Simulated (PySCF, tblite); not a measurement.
# H₆HfO₇Si, a small molecule taken as a stand-in for a surface group (hydroxylated Si): NMR shifts, core binding energies and electronic excitations, part 2 of 2

tblite 0.8.0 and PySCF 2.14.0. Atoms count from 0, parts from 1. Earlier steps stand in the parts before.

## 5. X-ray photoelectron lines: SCAN, X2C

What the job is given:

```
{"job": {"kind": "xps", "holes": 5}, "charge": 0, "multiplicity": 1}
O      0.819198    -0.446437     1.076364
Si    -0.785180    -0.999610     1.110007
O     -0.687684    -2.631171     0.967681
O     -1.572113    -0.674428     2.515436
O     -1.301463    -0.123204    -0.152192
Hf     0.329201     0.827538    -0.951134
O     -0.375307     1.408592    -2.646314
O      0.807447     2.445265    -0.002257
O      1.839840    -0.302331    -1.518418
H      1.544259    -1.081679     1.072613
H     -1.401502    -3.135036     1.368377
H     -2.005942     0.183568     2.549489
H     -0.761106     1.810203    -3.420087
H      1.303079     3.139360     0.424720
H      2.236461    -0.445538    -2.380086
```

Level: delta-SCF UKS SCAN, pcX-2 on the ionised atom, pcseg-1 elsewhere (x2c-SVPall past Kr), spin-free X2C.

The log of the run:

```text
ground state, core basis on atom 0 (O), 243 functions
  cycle   1  E = -15900.01622149  |g| = 1.88e+00
  cycle   2  E = -15897.22515006  |g| = 4.21e+00
  cycle   3  E = -15900.55302163  |g| = 6.83e-01
  cycle   4  E = -15900.65461468  |g| = 2.22e-01
  cycle   5  E = -15900.66067525  |g| = 9.67e-02
  cycle   6  E = -15900.66255658  |g| = 3.01e-02
  cycle   7  E = -15900.66268711  |g| = 1.31e-02
  cycle   8  E = -15900.66272526  |g| = 3.47e-03
  cycle   9  E = -15900.66272008  |g| = 1.36e-03
  cycle  10  E = -15900.66272287  |g| = 2.54e-04
  E(ground) = -15900.99304812 Eh
hole in O 1s of atom 0
  cycle   1  E = -15880.03603471  |g| = 2.22e+00
  cycle   2  E = -15877.17520043  |g| = 2.80e+00
  cycle   3  E = -15880.16771461  |g| = 1.27e+00
  cycle   4  E = -15880.78268582  |g| = 4.35e-01
  cycle   5  E = -15880.82692911  |g| = 2.49e-01
  cycle   6  E = -15880.84560992  |g| = 1.24e-01
  cycle   7  E = -15880.85087757  |g| = 4.21e-02
  cycle   8  E = -15880.85163488  |g| = 7.53e-03
  cycle   9  E = -15880.85164634  |g| = 3.75e-03
  cycle  10  E = -15880.85164991  |g| = 1.93e-03
  cycle  11  E = -15880.85165732  |g| = 6.27e-04
  cycle  12  E = -15880.85165133  |g| = 2.90e-04
  E(ion) = -15881.18226173 Eh   <S^2> = 0.7614   hole on atom = 1.000   binding energy = 539.079 eV
ground state, core basis on atom 1 (Si), 254 functions
  cycle   1  E = -15900.75512968  |g| = 3.04e-01
  cycle   2  E = -15900.75273696  |g| = 1.59e-01
  cycle   3  E = -15900.75284329  |g| = 1.52e-01
  cycle   4  E = -15900.75694985  |g| = 3.06e-02
  cycle   5  E = -15900.75710168  |g| = 9.22e-03
  cycle   6  E = -15900.75711636  |g| = 1.50e-03
  cycle   7  E = -15900.75711582  |g| = 4.62e-04
  E(ground) = -15901.04852642 Eh
hole in Si 2p of atom 1
  cycle   1  E = -15896.43990978  |g| = 1.25e+00
  cycle   2  E = -15896.24224712  |g| = 1.25e+00
  cycle   3  E = -15896.66852991  |g| = 4.54e-01
  cycle   4  E = -15896.74340302  |g| = 1.43e-01
  cycle   5  E = -15896.74872463  |g| = 7.68e-02
  cycle   6  E = -15896.75068166  |g| = 3.33e-02
  cycle   7  E = -15896.75110694  |g| = 7.23e-03
  cycle   8  E = -15896.75111865  |g| = 6.53e-03
  cycle   9  E = -15896.75113059  |g| = 1.24e-03
  cycle  10  E = -15896.75112917  |g| = 2.93e-04
  E(ion) = -15897.05251807 Eh   <S^2> = 0.7512   hole on atom = 1.003   binding energy = 108.737 eV
  2p3/2 = 108.513 eV   2p1/2 = 109.138 eV
ground state, core basis on atom 2 (O), 243 functions
  cycle   1  E = -15900.66438701  |g| = 1.04e-01
  cycle   2  E = -15900.66359836  |g| = 8.35e-02
  cycle   3  E = -15900.66420358  |g| = 5.96e-02
  cycle   4  E = -15900.66481302  |g| = 1.24e-02
  cycle   5  E = -15900.66483558  |g| = 3.34e-03
  cycle   6  E = -15900.66484024  |g| = 5.04e-04
  cycle   7  E = -15900.66483614  |g| = 1.86e-04
  E(ground) = -15900.99456119 Eh
hole in O 1s of atom 2
  cycle   1  E = -15880.05053914  |g| = 2.22e+00
  cycle   2  E = -15877.66976475  |g| = 2.61e+00
  cycle   3  E = -15880.32575049  |g| = 1.10e+00
  cycle   4  E = -15880.75080219  |g| = 5.29e-01
  cycle   5  E = -15880.82943768  |g| = 2.50e-01
  cycle   6  E = -15880.85309423  |g| = 9.47e-02
  cycle   7  E = -15880.85597756  |g| = 3.65e-02
  cycle   8  E = -15880.85648489  |g| = 9.93e-03
  cycle   9  E = -15880.85651862  |g| = 4.29e-03
  cycle  10  E = -15880.85652123  |g| = 1.74e-03
  cycle  11  E = -15880.85652839  |g| = 6.76e-04
  cycle  12  E = -15880.85652213  |g| = 4.11e-04
  E(ion) = -15881.18678253 Eh   <S^2> = 0.7613   hole on atom = 1.000   binding energy = 538.997 eV
ground state, core basis on atom 3 (O), 243 functions
  cycle   1  E = -15900.66341332  |g| = 1.23e-01
  cycle   2  E = -15900.66049244  |g| = 1.53e-01
  cycle   3  E = -15900.66441484  |g| = 3.94e-02
  cycle   4  E = -15900.66468206  |g| = 7.85e-03
  cycle   5  E = -15900.66468878  |g| = 2.08e-03
  cycle   6  E = -15900.66468951  |g| = 6.30e-04
  cycle   7  E = -15900.66469164  |g| = 1.58e-04
  E(ground) = -15900.99441806 Eh
hole in O 1s of atom 3
  cycle   1  E = -15880.04980379  |g| = 2.22e+00
  cycle   2  E = -15877.74974703  |g| = 2.62e+00
  cycle   3  E = -15880.39556397  |g| = 1.03e+00
  cycle   4  E = -15880.73274391  |g| = 5.74e-01
  cycle   5  E = -15880.82506011  |g| = 2.72e-01
  cycle   6  E = -15880.85459194  |g| = 9.37e-02
  cycle   7  E = -15880.85723608  |g| = 4.01e-02
  cycle   8  E = -15880.85785517  |g| = 1.05e-02
  cycle   9  E = -15880.85788621  |g| = 4.96e-03
  cycle  10  E = -15880.85789443  |g| = 1.58e-03
  cycle  11  E = -15880.85789487  |g| = 9.06e-04
  cycle  12  E = -15880.85789146  |g| = 3.70e-04
  E(ion) = -15881.18803312 Eh   <S^2> = 0.7615   hole on atom = 1.000   binding energy = 538.959 eV
ground state, core basis on atom 4 (O), 243 functions
  cycle   1  E = -15900.66427834  |g| = 1.39e-01
  cycle   2  E = -15900.65705043  |g| = 2.25e-01
  cycle   3  E = -15900.66582893  |g| = 4.99e-02
  cycle   4  E = -15900.66610687  |g| = 3.12e-02
  cycle   5  E = -15900.66627880  |g| = 2.72e-03
  cycle   6  E = -15900.66628552  |g| = 1.07e-03
  cycle   7  E = -15900.66627857  |g| = 2.73e-04
  E(ground) = -15900.99556203 Eh
hole in O 1s of atom 4
  cycle   1  E = -15880.08955456  |g| = 2.24e+00
  cycle   2  E = -15879.51647620  |g| = 2.29e+00
  cycle   3  E = -15880.78862534  |g| = 6.22e-01
  cycle   4  E = -15880.75419925  |g| = 6.75e-01
  cycle   5  E = -15880.92802742  |g| = 1.36e-01
  cycle   6  E = -15880.93436075  |g| = 5.52e-02
  cycle   7  E = -15880.93542947  |g| = 1.30e-02
  cycle   8  E = -15880.93547425  |g| = 7.76e-03
  cycle   9  E = -15880.93550172  |g| = 3.33e-03
  cycle  10  E = -15880.93550112  |g| = 8.86e-04
  cycle  11  E = -15880.93550116  |g| = 5.73e-04
  cycle  12  E = -15880.93549901  |g| = 1.45e-04
  E(ion) = -15881.26566269 Eh   <S^2> = 0.7631   hole on atom = 1.000   binding energy = 536.878 eV
```

It took 98 s on 1 thread of Arm Neoverse V1, shared host; peak memory 1.1 GiB.

Atoms past Kr, which the light-atom basis doesn't hold, take an all-electron relativistic set.

The holes in one table. −ε is the ground-state orbital energy:

| hole | stands for | environment | ΔSCF (eV; 2p as the shell's mean) | −ε (eV) | ⟨S²⟩ |
| --- | --- | --- | --- | --- | --- |
| O1s on O0 | O0 | oxygen bonded to Hf, Si, H | 539.08 | 517.3 | 0.761 |
| Si2p on Si1 | Si1 |  | 108.72 | 97.5 | 0.751 |
| O1s on O2 | O2 | oxygen bonded to Si, H | 539.00 | 516.9 | 0.761 |
| O1s on O3 | O3 | oxygen bonded to Si, H | 538.96 | 516.9 | 0.761 |
| O1s on O4 | O4 | oxygen bonded to Hf, Si | 536.88 | 515.9 | 0.763 |

With the spin-orbit splitting: Si1 2p3/2 108.51, 2p1/2 109.14 eV. The table gives each 2p level as the mean over the whole 2p shell (two parts 2p3/2, one part 2p1/2), which differs a little from the single hole in the log.

## 6. Excited states and response: CAM-B3LYP/def2-SVPD

Same as in step 5 but for these lines:

```diff
@@ -1,2 +1,2 @@
-{"job": {"kind": "xps", "holes": 5}, "charge": 0, "multiplicity": 1}
+{"job": {"kind": "uv", "xc": "CAM-B3LYP", "basis": "def2-SVPD", "nstates": 6, "ntriplets": 2, "ip": true}, "charge": 0, "multiplicity": 1}
 O      0.819198    -0.446437     1.076364
```

With the program's defaults for keys left out, this is: TDDFT CAM-B3LYP/def2-SVPD, vertical, gas phase, core orbitals frozen in the response.

The log of the run:

```text
coarse grid: 66344 points
cycle   1  E = -866.9616982709  dE = -1.177e+01  |g| = 1.715e+00  |ddm| = 9.019e+00
cycle   2  E = -866.6762313879  dE =  2.855e-01  |g| = 2.161e+00  |ddm| = 4.238e+00
cycle   3  E = -867.5268517983  dE = -8.506e-01  |g| = 2.072e-01  |ddm| = 2.013e+00
cycle   4  E = -867.5345887818  dE = -7.737e-03  |g| = 7.813e-02  |ddm| = 2.779e-01
cycle   5  E = -867.5356789842  dE = -1.090e-03  |g| = 2.136e-02  |ddm| = 1.012e-01
cycle   6  E = -867.5357649067  dE = -8.592e-05  |g| = 4.408e-03  |ddm| = 2.830e-02
cycle   7  E = -867.5357683134  dE = -3.407e-06  |g| = 2.665e-03  |ddm| = 7.389e-03
final grid: 137992 points
cycle   8  E = -867.5357266720  dE =  1.376e-06  |g| = 4.006e-03  |ddm| = 7.157e-03
cycle   9  E = -867.5357226530  dE =  4.019e-06  |g| = 6.182e-03  |ddm| = 8.354e-03
cycle  10  E = -867.5357295889  dE = -6.936e-06  |g| = 1.812e-04  |ddm| = 5.119e-03
cycle  11  E = -867.5357295948  dE = -5.928e-09  |g| = 3.329e-05  |ddm| = 1.868e-04
cycle  12  E = -867.5357295952  dE = -3.245e-10  |g| = 1.640e-05  |ddm| = 7.908e-05
converged SCF energy = -867.5357295952

Static polarisability (au): isotropic 84.271, principal 77.305 82.146 93.361

Singlet excitations
state   eV       nm        f      main configurations
  1   7.4323    166.8   0.00302   H->L 0.60, H->L+1 0.21
  2   7.5592    164.0   0.01051   H-1->L 0.63
  3   7.6125    162.9   0.03058   H-2->L 0.58
  4   7.7086    160.8   0.01629   H-3->L 0.53
  5   7.8623    157.7   0.01569   H-4->L 0.38
  6   7.9558    155.8   0.02770   H->L+2 0.16, H->L+7 0.08

Triplet excitations (Tamm-Dancoff, eV): 7.2024 7.3063
```

It took 11 min on 1 thread of Arm Neoverse V1, shared host; peak memory 1.8 GiB.

The orbitals next to the gap, with their largest atomic shares:

```csv
orbital,eV,atoms
HOMO−3,-10.39,"O6 38 %, O4 22 %, O8 16 %"
HOMO−2,-10.29,"O8 42 %, O4 18 %, O7 15 %"
HOMO−1,-10.25,"O7 28 %, O4 24 %, O8 22 %"
HOMO,-10.11,"O7 36 %, O6 32 %, O8 20 %"
LUMO,0.24,"Hf5 29 %, Si1 20 %, O2 7 %"
LUMO+1,0.80,"Hf5 41 %, O2 9 %, O3 7 %"
LUMO+2,1.07,"Hf5 47 %, O7 13 %, H13 7 %"
```

With each of the 6 states as a Gaussian band of 0.4 eV half-width at 1/e, the curve within the window shown has maxima at 160 nm (ε 3,600) L/(mol cm). Beyond the last state computed it falls off for lack of states. The curve at chosen wavelengths:

(nm, ε (L/mol/cm)): (150, 1097), (151, 1402), (152, 1734), (154, 2424), (155, 2750), (156, 3041), (157, 3282), (159, 3571), (160, 3606), (161, 3567), (162, 3458), (164, 3065), (165, 2805), (166, 2519), (167, 2222), (169, 1638), (170, 1371), (171, 1128), (172, 913), (174, 570), (175, 440), (176, 335), (177, 251), (179, 136), (180, 98), (181, 69)

Ground-state properties from the same run:

```csv
property,computed
dipole moment (D),0.60
polarisability (Å³),12.49
HOMO–LUMO gap (eV),10.35
−ε(HOMO) (eV),10.11
```

## 7. Results

The summary covers parts 1 to 2.

```
                                                    quantity                                             value
                                                 point group                                                C1
                        rotational constants (main isotopes)                              1.78, 0.58, 0.55 GHz
              1H shifts against TMS (PBE0/def2-SVP+pcSseg-1)            4.05, 2.97, 2.40, 2.25, 2.08, 2.05 ppm
             17O shifts against H2O (PBE0/def2-SVP+pcSseg-1)  221.5, 188.7, 163.7, 157.3, 69.8, 55.7, 47.0 ppm
            29Si shifts against TMS (PBE0/def2-SVP+pcSseg-1)                                         -68.5 ppm
                       surface potential, least and greatest                                -1.63 V and 2.35 V
O1s binding energies, SCAN/pcX-2 (standing for 4 of 7 atoms)     O0 539.08, O2 539.00, O3 538.96, O4 536.88 eV
                           Si2p binding energies, SCAN/pcX-2                                     Si1 108.72 eV
                        lowest singlet (CAM-B3LYP/def2-SVPD)                       7.43 eV (167 nm), f = 0.003
                    brightest single state of those computed                       state 3, 7.61 eV, f = 0.031
                                              lowest triplet                                           7.20 eV
```

What this shows: Relaxing lowered the energy by 1.971 eV in 33 steps; the close pair that moved most is O2–Hf5, from 2.534 to 4.084 Å (PBE0/def2-SVP). At PBE0/def2-SVP+pcSseg-1: The largest span, 345 ppm, is at O8, where the paramagnetic term is -246 ppm. O0 (oxygen bonded to Hf, Si, H) binds its O1s electron 2.20 eV more tightly than O4 (oxygen bonded to Hf, Si). Only 4 of the 7 O atoms are covered by sound results. The lowest singlet, at 7.43 eV, is HOMO→LUMO 0.60, HOMO→LUMO+1 0.21 and is weak; of the 6 states computed, the strongest absorption comes from state 3 at 7.61 eV. The lowest triplet lies 0.23 eV below the lowest singlet (triplets in Tamm-Dancoff, singlets in full TDDFT). Spin-orbit coupling, left out, mixes singlets and triplets in elements this heavy. Spin-orbit coupling is left out, which matters for shieldings and couplings at and beside the heavy atoms. A capped cluster stands for the solid here, so long-range fields and strain are missing, and bands or shifts of the capping hydrogens have no counterpart in it.
